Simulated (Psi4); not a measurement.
# NBrO (nitrosyl bromide) at B3LYP/6-31G(d) (Cartesian functions)

Aim: the vertical singlet–triplet gap of NBrO (nitrosyl bromide) at B3LYP/6-31G* (Cartesian functions), from 2 runs. 

The results are computed with Psi4 1.11.

2 further runs of the same task are left out: 2 set aside as unsound or not needed.

### Step 1. Starting point

NBrO has 3 atoms, charge 0, and is taken as a singlet. SMILES: `O=NBr`. Geometry: relaxed at PBE0-D4/def2-TZVP.

Bond lengths: O1–N2 1.126 Å, N2–Br3 2.117 Å. Angles: O1–N2–Br3 114.9°.

### Step 2. A single-point energy at B3LYP/6-31G(d) (Cartesian functions)

job.py

```python
import psi4

psi4.set_memory(1600000000)
psi4.set_num_threads(1)
psi4.set_output_file('psi4.out', False)

m = psi4.geometry("""
0 1
O
N 1 1.125567
Br 2 2.116649 1 114.88754
symmetry c1
""")

psi4.set_options({
    'reference': 'rks',
    'puream': False,
    'e_convergence': 1e-09,
    'd_convergence': 1e-08,
    'scf_type': 'pk',
    'dft_radial_points': 99,
    'dft_spherical_points': 590,
})

e_tot, wfn = psi4.energy("b3lyp/6-31G*", return_wfn=True)
psi4.oeprop(wfn, "QUADRUPOLE", "MAYER_INDICES", "LOWDIN_CHARGES")
print(f'b3lyp/6-31G* energy: {e_tot:.10f} Eh')
for k, v in sorted(psi4.core.scalar_variables().items()):
    print(f'{k:45s} {v:18.10f}')
```

Run with:

```console
$ python job.py
```

psi4.out (excerpt; [...] marks lines left out):

```text
[...]
  Running in c1 symmetry.
[...]
  Nuclear repulsion =  140.795789372551837
[...]
  Multiplicity = 1
[...]
  Nalpha       = 25
  Nbeta        = 25
[...]
    Number of basis functions: 65
[...]
   @RKS iter   1: -2703.35444283252809   -1.39994e+00   2.60119e-02 DIIS/ADIIS
[...]
   @RKS iter  14: -2703.77803626639843   -1.36424e-12   2.14237e-09 DIIS
[...]
    Orbital Energies [Eh]
    ---------------------
    Doubly Occupied:
       1A   -482.855479     2A    -62.514251     3A    -56.334687
       4A    -56.332292     5A    -56.331533     6A    -19.337347
       7A    -14.570576     8A     -8.701177     9A     -6.529270
      10A     -6.520700    11A     -6.518250    12A     -2.623224
      13A     -2.621303    14A     -2.619405    15A     -2.612644
      16A     -2.612526    17A     -1.323621    18A     -0.790944
      19A     -0.702560    20A     -0.571747    21A     -0.571709
      22A     -0.543592    23A     -0.298395    24A     -0.294563
      25A     -0.287275
[...]
  @RKS Final Energy: -2703.77803626639843
   => Energetics <=
    Nuclear Repulsion Energy =            140.7957893725518375
    One-Electron Energy =               -4038.7224689890931586
    Two-Electron Energy =                1279.9437501338334187
    DFT Exchange-Correlation Energy =     -85.7951067836907981
    Empirical Dispersion Energy =           0.0000000000000000
    VV10 Nonlocal Energy =                  0.0000000000000000
    Total Energy =                      -2703.7780362663984306
[...]
 Multipole Moments:
 ------------------------------------------------------------------------------------
     Multipole            Electronic (a.u.)      Nuclear  (a.u.)        Total (a.u.)
 ------------------------------------------------------------------------------------
 L = 1.  Multiply by 2.5417464519 to convert [e a0] to [Debye]
 Dipole X            :          3.8370857           -4.4589291           -0.6218434
 Dipole Y            :         -2.9944989            3.4665597            0.4720608
 Dipole Z            :          0.0000000            0.0000000            0.0000000
 Magnitude           :                                                    0.7807244
 L = 2.  Multiply by 1.3450342976 to convert [e a0^2] to [Debye ang]
 Quadrupole XX       :       -158.6195777          138.6361699          -19.9834078
 Quadrupole XY       :        106.3822324         -107.6601371           -1.2779046
[...]
```

On the terminal:

```text
b3lyp/6-31G* energy: -2703.7780362664 Eh
CURRENT ENERGY                                  -2703.7780362664
CURRENT REFERENCE ENERGY                        -2703.7780362664
DD SOLVATION ENERGY                                 0.0000000000
DFT FUNCTIONAL TOTAL ENERGY                     -2703.7780362664
DFT TOTAL ENERGY                                -2703.7780362664
DFT VV10 ENERGY                                     0.0000000000
DFT XC ENERGY                                     -85.7951067837
GRID ELECTRONS ALPHA                               24.9999999103
GRID ELECTRONS BETA                                24.9999999103
GRID ELECTRONS TOTAL                               49.9999998206
NUCLEAR REPULSION ENERGY                          140.7957893726
ONE-ELECTRON ENERGY                             -4038.7224689891
PCM POLARIZATION ENERGY                             0.0000000000
PE ENERGY                                           0.0000000000
SCF ITERATION ENERGY                            -2703.7780362664
SCF ITERATIONS                                     14.0000000000
SCF TOTAL ENERGY                                -2703.7780362664
TWO-ELECTRON ENERGY                              1279.9437501338
XC GRID RADIAL POINTS                              99.0000000000
XC GRID SPHERICAL POINTS                          590.0000000000
XC GRID TOTAL POINTS                           164719.0000000000
```

Wall time 12 s (1 thread of Intel Xeon Platinum 8259CL at 2.50GHz (Skylake/Cascade Lake), shared host); peak memory 0.49 GiB.

### Step 3. The triplet at the same level

calc.inp

```
memory 1600 mb

molecule {
  0 3
  O      0.941780    -0.646800     0.448530
  N     -0.044940    -0.636480    -0.092930
  Br    -0.896840     1.283280    -0.355590
  units angstrom
  symmetry c1
  no_reorient
  no_com
}

set {
  basis 6-31G*
  reference uks
  puream false
  e_convergence 1e-09
  d_convergence 1e-08
  scf_type pk
  dft_radial_points 99
  dft_spherical_points 590
  maxiter 100
}

E, wfn = energy('b3lyp', return_wfn=True)
oeprop(wfn, 'LOWDIN_CHARGES', 'MAYER_INDICES', 'QUADRUPOLE', title='B3LYP')
```

Run with:

```console
$ psi4 calc.inp calc.out -n 1
```

calc.out (excerpt; [...] marks lines left out):

```text
[...]
  Running in c1 symmetry.
[...]
  Nuclear repulsion =  140.795785520346357
[...]
  Multiplicity = 3
[...]
  Nalpha       = 26
  Nbeta        = 24
[...]
    Number of basis functions: 65
[...]
   @UKS iter   1: -2703.40134104104800   -1.44684e+00   2.47967e-02 DIIS/ADIIS
[...]
   @UKS iter  17: -2703.71188352131367   -4.54747e-13   2.13183e-09 DIIS
[...]
   @S^2 Observed:                2.008720217E+00
[...]
  @UKS Final Energy: -2703.71188352131367
   => Energetics <=
    Nuclear Repulsion Energy =            140.7957855203463566
    One-Electron Energy =               -4038.0334832217913572
    Two-Electron Energy =                1279.3663788325006863
    DFT Exchange-Correlation Energy =     -85.8405646523691814
    Empirical Dispersion Energy =           0.0000000000000000
    VV10 Nonlocal Energy =                  0.0000000000000000
    Total Energy =                      -2703.7118835213136663
[...]
 Multipole Moments:
 ------------------------------------------------------------------------------------
     Multipole            Electronic (a.u.)      Nuclear  (a.u.)        Total (a.u.)
 ------------------------------------------------------------------------------------
 L = 1.  Multiply by 2.5417464519 to convert [e a0] to [Debye]
 Dipole X            :         45.6981553          -45.6741891            0.0239661
 Dipole Y            :        -66.6906516           66.6790619           -0.0115897
 Dipole Z            :         17.9793008          -17.9673648            0.0119360
 Magnitude           :                                                    0.0291747
 L = 2.  Multiply by 1.3450342976 to convert [e a0^2] to [Debye ang]
 Quadrupole XX       :       -147.5932676          125.9193286          -21.6739389
 Quadrupole XY       :        159.9787280         -160.5347617           -0.5560337
[...]
```

It took 22 s on 1 thread of Intel Xeon Platinum 8259CL at 2.50GHz (Skylake/Cascade Lake), shared host; peak memory 0.49 GiB.

### Step 4. What came out

At B3LYP/6-31G* (Cartesian functions):

```
                                        quantity           value
                           singlet: total energy  -2703.77804 Eh
                          singlet: dipole moment          1.98 D
                            singlet: HOMO energy        -7.82 eV
                            singlet: LUMO energy        -3.87 eV
                          singlet: HOMO–LUMO gap         3.95 eV
                           triplet: total energy  -2703.71188 Eh
                          triplet: dipole moment          0.07 D
     triplet: HOMO energy (highest over α and β)        -5.92 eV
      triplet: LUMO energy (lowest over α and β)        -5.69 eV
                                   triplet: ⟨S²⟩           2.009
vertical energy of the triplet above the singlet        1.800 eV
```

At this shape the triplet lies 1.80 eV (174 kJ/mol) above the singlet.
